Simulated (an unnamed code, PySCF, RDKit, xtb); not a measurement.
# Solving CHS2Si+, step by step

Task: start from the formula CHS2Si+ (charge +1), draw up candidate structures, narrow them down in stages, and characterise the one that lies lowest at 298.15 K.

Plan: many cheap relaxations first (GFN2-xTB), then density-functional screening, relaxation at B3LYP-D3(BJ)/def2-SVP, vibrations and a final energy. The numbers are computed, not measured.

4 further runs of the same task are left out: 4 set aside as unsound or not needed.

## Step 1: Possible bonding patterns

All bonding patterns within simple valence rules are listed by program: one Lewis structure each, at most two rings and one unusual centre or charged pair. O–O, O–halogen and N–halogen bonds and N–N–N chains are not drawn. That gives 50 candidates, of which 1 could not be built in three dimensions.

c004 [Si]1=C2[SH+][S@]=12; c046 S=c1[siH][s+]1; c107 [SiH]#C[S+]=S; c112 [C+]#[SH]=[Si]=S; c116 [C+]#[Si]SS; c119 [C+]#S1=[SiH]S1; c130 [C+]#S#[Si]S; c136 c1[si]2s[s@+]1-2; c137 C#S1=[Si]=[S+]1; c209 S=[Si]1[C+]=[SH]1; c255 [Si+]#[SH]=C=S; c266 [Si+]#CSS; c271 [C+]#SS#[SiH]; c296 S=[Si]=C=[SH+]; c320 C1=[Si]=[S+]S1; c355 c1[si]2s[s@@+]1-2; c359 [Si]=C[S+]=S; c382 S=C=[Si]=[SH+]; c387 S=[si]1c[s+]1; c388 [SiH+]=C1SS1; c393 [Si+]1=[S@@]2S[C@H]12; c415 S=[Si@@H-]1[C+]=[S+]1; c433 C#SS#[Si+]; c479 SC1=[Si]=[S+]1; c506 [Si]=C[S+]=S (triplet); c513 [C+]#[Si][SH]=S; c565 S=[S@@]1C=[Si+]1; c598 S=[SiH]C#[S+]; c610 C#[Si][S+]=S; c645 [SiH]#SC#[S+]; c660 S=C[Si]#[S+]; c666 C#S[Si]#[S+]; c679 [Si]=C1S[SH+]1; c690 [C+]#S[SiH]=S; c735 S1C2=[S+][Si@H]12; c750 [Si]=C1S[SH+]1 (triplet); c766 C1=S=[Si]=[S+]1; c791 [Si+]#C[SH]=S; c796 S1[C@@H]2[S+]=[Si]12; c798 [siH]1c2s[s@+]1-2; and 9 more.

Candidates are built by distance geometry, with a force field where one applies, in up to four conformers (letters a to d). 16 starts with atoms placed at random are added, to find patterns that the rules miss.

## Step 2: First filter: tight binding

All 66 starts are relaxed the same way. One of them, c815a (enumerated, embedded by distance geometry and MMFF94), in full:

Contents of start.xyz:

```xyz
5
c815a
C     -2.063207     0.878189    -0.450164
S     -1.756774     1.685734     0.968882
S     -2.359473     0.059946    -1.914621
Si    -2.360349     0.222645     2.473594
H     -1.924901     1.065737    -2.748313
```

On the command line:

```sh
$ xtb start.xyz --gfn 2 --opt --chrg 1
```

Log (excerpt; [...] marks lines left out):

```text
* xtb version 6.7.1
[...]
          :  # basis functions                  35          :
[...]
          :  # electrons                        20          :
[...]
          :  Hamiltonian                  GFN2-xTB          :
[...]
          :  net charge                          1          :
          :  unpaired electrons                  0          :
[...]
   *** convergence criteria satisfied after 25 iterations ***
[...]
   *** GEOMETRY OPTIMIZATION CONVERGED AFTER 14 ITERATIONS ***
[...]
   *** convergence criteria satisfied after 3 iterations ***
[...]
         ::                     SUMMARY                     ::
         :::::::::::::::::::::::::::::::::::::::::::::::::::::
         :: total energy             -10.357107667959 Eh    ::
         :: gradient norm              0.000769417371 Eh/a0 ::
         :: HOMO-LUMO gap              2.025886213580 eV    ::
         ::.................................................::
         :: SCC energy               -10.415647362946 Eh    ::
         :: -> isotropic ES            0.097022403689 Eh    ::
         :: -> anisotropic ES         -0.001969167803 Eh    ::
         :: -> anisotropic XC         -0.000331132668 Eh    ::
         :: -> dispersion             -0.004392883333 Eh    ::
         :: repulsion energy           0.058539694988 Eh    ::
         :: add. restraining           0.000000000000 Eh    ::
         :: total charge               1.000000000000 e     ::
         :::::::::::::::::::::::::::::::::::::::::::::::::::::
[...]
        10        2.0000           -0.5870538             -15.9745 (HOMO)
        11                         -0.5126039             -13.9487 (LUMO)
[...]
     #   Z          covCN         q      C6AA      α(0)
     1   6 C        2.823    -0.058    29.421     8.888
     2  16 S        1.905     0.104   136.873    19.691
     3  16 S        1.980     0.154   134.908    19.549
     4  14 Si       1.724     0.596   175.712    28.176
     5   1 H        0.922     0.203     1.084     1.628
[...]
     #   Z sym  total        # sym  WBO       # sym  WBO       # sym  WBO
 ---------------------------------------------------------------------------
     1   6 C    3.876 --     3 S    1.455     2 S    1.432     4 Si   0.983
     2  16 S    2.706 --     1 C    1.432     4 Si   0.993     3 S    0.271
     3  16 S    2.706 --     1 C    1.455     5 H    0.929     2 S    0.271
     4  14 Si   2.042 --     2 S    0.993     1 C    0.983
     5   1 H    0.959 --     3 S    0.929
 ---------------------------------------------------------------------------
[...]
molecular dipole:
                 x           y           z       tot (Debye)
 q only:       -4.174       0.976       0.768
   full:       -4.131       1.074       0.467      10.913
molecular quadrupole (traceless):
[...]
          | TOTAL ENERGY              -10.357107667959 Eh   |
          | GRADIENT NORM               0.000769417371 Eh/α |
          | HOMO-LUMO GAP               2.025886213580 eV   |
           -------------------------------------------------
[...]
```

## Step 3: Distinct minima at GFN2-xTB

65 of the 66 relaxations converged; 30 ended on a minimum already found. 35 distinct structures remain, the lowest 22 here:

```csv
label,start,SMILES after,spin,energy (kcal/mol),note
c862a,drawn,[CH]1[S][Si][S]1 ‡,singlet,0.0,bonds changed
c660a,drawn,S=C[Si]#[S+],singlet,10.9,
c415a,drawn,S=[SiH]C#[S+],singlet,10.9,bonds changed
c645a,drawn,[SiH][S][C][S] ‡,singlet,13.7,
c393a,drawn and random,[Si][CH]1[S][S]1 ‡,singlet,15.2,bonds changed
c355a,drawn,[CH]1[Si][S][S]1 ‡,singlet,17.0,bonds changed
c565a,drawn,[CH]1[Si][S][S]1 ‡,singlet,17.0,bonds changed
c364,random,[CH]1[Si][S][S]1 ‡,singlet,17.1,
c963a,drawn and random,[Si][S][CH][S] ‡,singlet,18.1,
c479a,drawn,[SH][C]1[Si][S]1 ‡,singlet,18.3,
c359a,drawn,[Si]=C[S+]=S,singlet,19.0,
c735a,drawn,[S][C][S].[SiH] ‡,singlet,23.1,fell apart
c463,random and drawn,[S][C][Si][SH] ‡,singlet,27.9,
c675,random and drawn,[CH][S].[Si][S] ‡,singlet,28.2,fell apart
c069,random,[CH][S].[Si][S] ‡,singlet,28.3,fell apart
c296a,drawn,S=[Si]=C=[SH+],singlet,29.1,
c209a,drawn,S=[Si]=C=[SH+],singlet,33.0,bonds changed
c388a,drawn,[SiH+]=C1SS1,singlet,34.7,
c107a,drawn,[SiH]#C[S+]=S,singlet,36.1,
c251,random,[Si+]#CSS,singlet,38.1,
c666a,drawn,[CH][S].[Si][S] ‡,singlet,39.6,fell apart
c266a,drawn and random,[Si+]#CSS,singlet,39.8,
```

‡ marks the bonded skeleton alone, with all bonds drawn single: no Lewis structure was assigned that passes a check against the bond lengths.

GFN2-xTB has no spin polarisation, so it can't rank spin states and is rough for open shells.

## Step 4: Single points on the low minima

A choice of the minima (the low ones first, few conformers of a pattern, up to a cap) and the lowest that fell apart get a single point at r2SCAN-D4/def2-SVP on the tight-binding geometry, and one at HF/STO-3G for comparison. The lowest singlets are also tried as triplets at the same geometry (label ending in t). Within 25 kcal/mol but not screened, among others: c364. The first, c862a:

Contents of input.yaml:

```yaml
basis:
  gaussian: {orbitals: def2-SVP}
crystal:
  periodic: [false, false, false]
  atoms:
    - symbol: C
      position_ang: [-1.950108, 0.176436, -0.634417]
    - symbol: S
      position_ang: [-2.531049, 0.235666, 0.937028]
    - symbol: S
      position_ang: [-1.681633, 1.601167, -1.475144]
    - symbol: Si
      position_ang: [-2.448600, 2.556668, 0.538821]
    - symbol: H
      position_ang: [-1.749222, -0.778073, -1.104435]
total_charge: 1
hamiltonian: {xc: {name: r2SCAN}, dispersion: d4}
scf: {lower_state_search: "off"}
```

On the command line:

```sh
$ dft run input.yaml --threads 1 --pin off --max-ram 2610MiB --events-out events.jsonl --progress --plain --runs-dir runs
```

Log (excerpt; [...] marks lines left out):

```text
Warning: RAYON_NUM_THREADS=1 ignored (pool sized by the plan → 1); use --threads N
Functional definition: r2SCAN
  name "r2SCAN"
[...]
822 factors; their error is unknown
[...]
mean field -30580.17695445 eV, -1123.8007750877 hartree, gradient 8.1e-6 eV, S^2 0.000000; 0 other end points of the search recorded, 0 dependent functions left out
reference -30580.17696183 eV, -1123.8007753590 hartree; 26, 26 occupied and 47, 47 virtual orbitals, 822 factors
Total energy: -30580.21460068 eV, -1123.8021585610 hartree
Checks for a lower state left out: stability, starts, cluster_reference, orbital_swaps, neighbouring_geometries, increment
```

It took 4.5 s on 1 thread of Intel Xeon at 2.50GHz (Skylake/Cascade Lake), shared host.

Relative energies in kcal/mol, each column from its lowest structure that stays in one piece:

```csv
label,SMILES,spin,GFN2-xTB,HF/STO-3G,r2SCAN-D4/def2-SVP
c862a,[CH]1[S][Si][S]1 ‡,singlet,0.0,0.0,0.0
c479a,[SH][C]1[Si][S]1 ‡,singlet,18.3,11.7,2.5
c415a,S=[SiH]C#[S+],singlet,10.9,53.4,15.2
c393a,[Si][CH]1[S][S]1 ‡,singlet,15.2,24.2,16.0
c645a,[SiH][S][C][S] ‡,singlet,13.7,25.0,21.3
c660a,S=C[Si]#[S+],singlet,10.9,55.9,22.8
c963a,[Si][S][CH][S] ‡,singlet,18.1,33.7,25.6
c735a,[S][C][S].[SiH] ‡,singlet,23.1,49.9,29.4
c862at,[CH]1[S][Si][S]1 ‡,triplet,–,–,30.8
c355a,[CH]1[Si][S][S]1 ‡,singlet,17.0,45.7,34.5
c565a,[CH]1[Si][S][S]1 ‡,singlet,17.0,46.4,34.8
c359a,[Si]=C[S+]=S,singlet,19.0,79.7,46.1
c415at,S=[SiH]C#[S+],triplet,–,–,49.7
c479at,[SH][C]1[Si][S]1 ‡,triplet,–,–,60.2
c506a,[Si]=C[S+]=S,triplet,43.2,45.2,64.6
```

‡ marks the bonded skeleton alone, with all bonds drawn single: no Lewis structure was assigned that passes a check against the bond lengths.


## Step 5: Relaxing the best candidates

4 candidates are relaxed at B3LYP-D3(BJ)/def2-SVP (chosen among the lowest in one piece). The first, c862a:

Contents of input.yaml:

```yaml
crystal:
  periodic: [false, false, false]
  atoms:
    - {symbol: C, position_ang: [-1.950108, 0.176436, -0.634417]}
    - {symbol: S, position_ang: [-2.531049, 0.235666, 0.937028]}
    - {symbol: S, position_ang: [-1.681633, 1.601167, -1.475144]}
    - {symbol: Si, position_ang: [-2.448600, 2.556668, 0.538821]}
    - {symbol: H, position_ang: [-1.749222, -0.778073, -1.104435]}
basis:
  gaussian: {orbitals: def2-SVP}
total_charge: 1
hamiltonian: {xc: {name: B3LYP}, dispersion: d3bj}
scf: {lower_state_search: "off"}
relax: {f_tol: 0.003}
```

On the command line:

```sh
$ dft run input.yaml --threads 1 --pin off --max-ram 2610MiB --events-out events.jsonl --progress --plain --runs-dir runs
```

Log (excerpt; [...] marks lines left out):

```text
Warning: RAYON_NUM_THREADS=1 ignored (pool sized by the plan → 1); use --threads N
[...]
Functional definition: B3LYP
  name "B3LYP"
[...]
740 factors; integrals over basis functions are off by at most 2.4e-4 eV
[...]
mean field -30584.36937856 eV, -1123.9548438320 hartree, gradient 4.8e-6 eV, S^2 0.000000; 0 other end points of the search recorded, 0 dependent functions left out
[...]
reference -30584.36956521 eV, -1123.9548506912 hartree; 26, 26 occupied and 47, 47 virtual orbitals, 740 factors
relax step   1: F+E_penalty+E_count = -30584.75196572 eV  Δ(F+E_penalty+E_count) = +0.000e0 eV  max|allowed force component| = 6.598e-1 eV/Å  Δτ_max = 0.0000 Å  (14 SCF iters, accepted)
[...]
relax step   5: F+E_penalty+E_count = -30584.77728645 eV  Δ(F+E_penalty+E_count) = -4.559e-4 eV  max|allowed force component| = 6.265e-2 eV/Å  Δτ_max = 0.0174 Å  (22 SCF iters, accepted)
[...]
relax step  16: F+E_penalty+E_count = -30584.84410323 eV  Δ(F+E_penalty+E_count) = -1.069e-6 eV  max|allowed force component| = 8.858e-3 eV/Å  Δτ_max = 0.0008 Å  (14 SCF iters, accepted)
[...]
relax step  17: F+E_penalty+E_count = -30584.84410617 eV  Δ(F+E_penalty+E_count) = -2.948e-6 eV  max|allowed force component| = 2.312e-3 eV/Å  Δτ_max = 0.0003 Å  (13 SCF iters, accepted)
Total energy: -30584.84429112 eV, -1123.9722965467 hartree
Atom 0 at    -2.014076     0.213852    -0.635615 Å, force    -0.001273     0.002312     0.000232 eV/Å
Atom 1 at    -2.814930     0.238341     0.865319 Å, force    -0.000285    -0.000788     0.000904 eV/Å
Atom 2 at    -1.952570     1.625452    -1.583479 Å, force     0.000349     0.000084    -0.000699 eV/Å
Atom 3 at    -2.122847     2.398019     0.563282 Å, force     0.000009     0.000467     0.000168 eV/Å
Atom 4 at    -1.456189    -0.683800    -0.947654 Å, force     0.001200    -0.002076    -0.000606 eV/Å
Dipole moment:     0.079274     0.212162     0.148106 e Å
Checks for a lower state left out: stability, starts, cluster_reference, orbital_swaps, neighbouring_geometries, increment
```

Run time: 81 s. Hardware: 1 thread of Intel Xeon at 2.50GHz (Skylake/Cascade Lake), shared host.

Energy change by step (eV): 0.0000, -0.0213, -0.0102, -0.0249, -0.0253, -0.0326, -0.0373, -0.0513, -0.0617, -0.0006, -0.0881, -0.0914, -0.0911, -0.0921, -0.0921, -0.0921, -0.0921.

After the run. Bond lengths: C1–S2 1.701 Å, C1–S3 1.701 Å, S2–Si4 2.288 Å, S3–Si4 2.288 Å, C1–H5 1.102 Å. Angles: C1–S2–Si4 75.8°, S2–C1–S3 119.8°, C1–S3–Si4 75.8°, S2–Si4–S3 80.1°, S2–C1–H5 120.0°, S3–C1–H5 120.0°.

## Step 6: After refinement

```csv
label,spin,r2SCAN-D4/def2-SVP (kcal/mol),"B3LYP-D3(BJ)/def2-SVP, relaxed (kcal/mol)",time
c862a,singlet,0.0,0.0,81 s
c479a,singlet,2.5,5.2,33 s
c415a,singlet,15.2,19.1,30 s
c393a,singlet,16.0,20.6,20 s
```

c862a: Bond lengths: C1–S2 1.701 Å, C1–S3 1.701 Å, S2–Si4 2.288 Å, S3–Si4 2.288 Å, C1–H5 1.102 Å. Angles: C1–S2–Si4 75.8°, S2–C1–S3 119.8°, C1–S3–Si4 75.8°, S2–Si4–S3 80.1°, S2–C1–H5 120.0°, S3–C1–H5 120.0°.

c479a: Bond lengths: C1–S2 1.662 Å, C1–S3 1.687 Å, C1–Si4 1.904 Å, S3–Si4 2.232 Å, S2–H5 1.366 Å. Angles: S2–C1–S3 137.7°, S2–C1–Si4 145.7°, S3–C1–Si4 76.6°, C1–S3–Si4 56.1°, C1–Si4–S3 47.3°, C1–S2–H5 99.8°.

c415a: Bond lengths: C1–S3 1.507 Å, C1–Si4 1.884 Å, S2–Si4 1.946 Å, Si4–H5 1.474 Å. Angles: S3–C1–Si4 170.9°, C1–Si4–S2 107.2°, C1–Si4–H5 111.8°, S2–Si4–H5 141.0°.

c393a: Bond lengths: C1–S2 1.831 Å, C1–S3 1.831 Å, S2–S3 2.115 Å, C1–Si4 1.896 Å, C1–H5 1.095 Å. Angles: C1–S2–S3 54.7°, S2–C1–S3 70.5°, S2–C1–Si4 81.2°, S3–C1–Si4 81.2°, C1–S3–S2 54.7°, S2–C1–H5 121.8°, S3–C1–H5 121.8°, Si4–C1–H5 150.7°.

## Step 7: Vibrations and thermal terms

The lowest few in one piece go on as finalists (c393a drops out). Harmonic vibrations at B3LYP-D3(BJ)/def2-SVP test each finalist and give the zero-point energy and the thermal terms. The first, c862a:

Contents of input.yaml:

```yaml
crystal:
  periodic: [false, false, false]
  atoms:
    - {symbol: C, position_ang: [-2.014076, 0.213852, -0.635615]}
    - {symbol: S, position_ang: [-2.814930, 0.238341, 0.865319]}
    - {symbol: S, position_ang: [-1.952570, 1.625452, -1.583479]}
    - {symbol: Si, position_ang: [-2.122847, 2.398019, 0.563282]}
    - {symbol: H, position_ang: [-1.456189, -0.683800, -0.947654]}
basis:
  gaussian:
    orbitals: def2-SVP
total_charge: 1
hamiltonian:
  xc: {name: B3LYP}
  dispersion: d3bj
scf:
  lower_state_search: "off"
phonons: {}
```

On the command line:

```sh
$ dft run input.yaml --threads 1 --pin off --max-ram 2610MiB --events-out events.jsonl --progress --plain --runs-dir runs
```

Log (excerpt; [...] marks lines left out):

```text
Warning: RAYON_NUM_THREADS=1 ignored (pool sized by the plan → 1); use --threads N
[... 2 set-up lines as earlier in the session ...]
[...]
740 factors; integrals over basis functions are off by at most 2.2e-4 eV
[...]
mean field -30584.46221978 eV, -1123.9582556837 hartree, gradient 1.3e-6 eV, S^2 0.000000; 0 other end points of the search recorded, 0 dependent functions left out
[...]
reference -30584.46240468 eV, -1123.9582624787 hartree; 26, 26 occupied and 47, 47 virtual orbitals, 740 factors
[...]
740 factors; integrals over basis functions are off by at most 2.2e-4 eV
mean field -30584.46214755 eV, -1123.9582530296 hartree, gradient 2.6e-6 eV, S^2 0.000000; 0 other end points of the search recorded, 0 dependent functions left out
[...]
reference -30584.46233240 eV, -1123.9582598225 hartree; 26, 26 occupied and 47, 47 virtual orbitals, 740 factors
[...]
reference -30584.46239775 eV, -1123.9582622242 hartree; 26, 26 occupied and 47, 47 virtual orbitals, 740 factors
Total energy: -30584.84429114 eV, -1123.9722965473 hartree
Atom 0 at    -2.014076     0.213852    -0.635615 Å, force    -0.001273     0.002309     0.000236 eV/Å
Atom 1 at    -2.814930     0.238341     0.865319 Å, force    -0.000280    -0.000776     0.000902 eV/Å
Atom 2 at    -1.952570     1.625452    -1.583479 Å, force     0.000349     0.000093    -0.000685 eV/Å
Atom 3 at    -2.122847     2.398019     0.563282 Å, force     0.000004     0.000455     0.000156 eV/Å
Atom 4 at    -1.456189    -0.683800    -0.947654 Å, force     0.001201    -0.002082    -0.000609 eV/Å
Dipole moment:     0.079274     0.212162     0.148106 e Å
Vibrations: 196.28 294.85 370.62 456.55 808.21 861.01 921.74 1236.59 3138.33 cm⁻¹, zero-point energy 0.513554 eV
Checks for a lower state left out: stability, starts, cluster_reference, orbital_swaps, neighbouring_geometries, increment
```

It took 1.8 min on 1 thread of Intel Xeon at 2.50GHz (Skylake/Cascade Lake), shared host.

## Step 8: Zero-point energy and free-energy terms

At 298.15 K and 1 atm, ideal gas, rigid rotor and harmonic oscillator:

```csv
label,SMILES,spin,point group,lowest mode (cm⁻¹),zero-point (kcal/mol),G − E (kcal/mol)
c862a,[CH]1[S][Si][S]1 ‡,singlet,Cs,196,11.8,-6.2
c479a,[SH][C]1[Si][S]1 ‡,singlet,Cs,225,10.7,-7.4
c415a,S=[SiH]C#[S+],singlet,Cs,100,9.9,-8.8
```

‡ marks the bonded skeleton alone, with all bonds drawn single: no Lewis structure was assigned that passes a check against the bond lengths.

## Step 9: The final energy

Each finalist gets a single point at CCSD(T)/def2-TZVP.

c862a, CCSD(T)/def2-TZVP:

input.yaml: that of step 7 with these lines changed.

```diff
@@ -10,9 +10,6 @@
   gaussian:
-    orbitals: def2-SVP
+    orbitals: def2-TZVP
 total_charge: 1
-hamiltonian:
-  xc: {name: B3LYP}
-  dispersion: d3bj
-scf:
-  lower_state_search: "off"
-phonons: {}
+correlation:
+  method: ccsd_t
+  frozen_orbitals: {C: 1, H: 0, Si: 5, S: 5}
```

On the command line:

```sh
$ dft run input.yaml --threads 1 --pin off --max-ram 2610MiB --events-out events.jsonl --progress --plain --runs-dir runs
```

Log (excerpt; [...] marks lines left out):

```text
Warning: RAYON_NUM_THREADS=1 ignored (pool sized by the plan → 1); use --threads N
Functional definition: HF
  name "HF"
[...]
919 factors; integrals over basis functions are off by at most 1.0e-3 eV
[...]
mean field -30536.77305447 eV, -1122.2057111835 hartree, gradient 1.7e-6 eV, S^2 0.000000; 0 other end points of the search recorded, 0 dependent functions left out
16 core orbitals not correlated: weight in the atoms' cores, before any rotation towards them, 1.000 or more for the frozen orbitals, at most 0.000 for the correlated occupied ones
reference -30536.77305447 eV, -1122.2057111835 hartree; 10, 10 occupied and 122, 122 virtual orbitals, 919 factors
second order -15.46986271 eV of doubles, -0.00000000 eV of singles
cycle   1  -15.75311099 eV  change   -2.8e-1 eV  update   1.3e-1
[...]
cycle  13  -16.45242717 eV  change   -1.9e-5 eV  update   1.1e-5
perturbative correction -1.06009005 eV, -0.0389575908 hartree
Total energy: -30554.28557169 eV, -1122.8492843209 hartree
```

Wall time 54 s (1 thread of Intel Xeon at 2.50GHz (Skylake/Cascade Lake), shared host); peak memory 0.82 GiB.

## Step 10: c479a at CCSD(T)/def2-TZVP

Contents of input.yaml:

```yaml
basis:
  gaussian: {orbitals: def2-TZVP}
crystal:
  periodic: [false, false, false]
  atoms:
    - symbol: C
      position_ang: [-2.308448, 0.564518, -0.280704]
    - symbol: S
      position_ang: [-2.334267, 1.974036, 0.600220]
    - symbol: S
      position_ang: [-1.351310, -0.143301, -1.476030]
    - symbol: Si
      position_ang: [-3.171498, -1.100583, -0.609212]
    - symbol: H
      position_ang: [-1.225056, 2.587890, 0.091172]
correlation: {method: ccsd_t, frozen_orbitals: {C: 1, H: 0, Si: 5, S: 5}}
total_charge: 1
magnetization: {spin_polarized: false, initial_magnetization: 0}
```

On the command line:

```sh
$ dft run input.yaml --threads 1 --pin off --max-ram 2610MiB --events-out events.jsonl --progress --plain --runs-dir runs
```

Log (excerpt; [...] marks lines left out):

```text
Warning: RAYON_NUM_THREADS=1 ignored (pool sized by the plan → 1); use --threads N
[... 2 set-up lines as earlier in the session ...]
[...]
909 factors; integrals over basis functions are off by at most 9.1e-4 eV
[...]
mean field -30536.47921240 eV, -1122.1949126866 hartree, gradient 4.9e-6 eV, S^2 0.000000; 1 other end points of the search recorded, 0 dependent functions left out
16 core orbitals not correlated: weight in the atoms' cores, before any rotation towards them, 1.000 or more for the frozen orbitals, at most 0.000 for the correlated occupied ones
reference -30536.47921240 eV, -1122.1949126866 hartree; 10, 10 occupied and 122, 122 virtual orbitals, 909 factors
second order -15.41646431 eV of doubles, -0.00000000 eV of singles
cycle   1  -15.71751817 eV  change   -3.0e-1 eV  update   1.3e-1
[...]
cycle  12  -16.41379242 eV  change   -2.4e-6 eV  update   6.0e-6
perturbative correction -1.02262461 eV, -0.0375807614 hartree
Total energy: -30553.91562943 eV, -1122.8356891938 hartree
```

Wall time 51 s (1 thread of Intel Xeon at 2.50GHz (Skylake/Cascade Lake), shared host); peak memory 0.83 GiB.

For c415a the log finds that unrestricted Hartree-Fock orbitals lie lower, a sign to watch the closed-shell reference there.

(Part 1 of 2 ends here.)
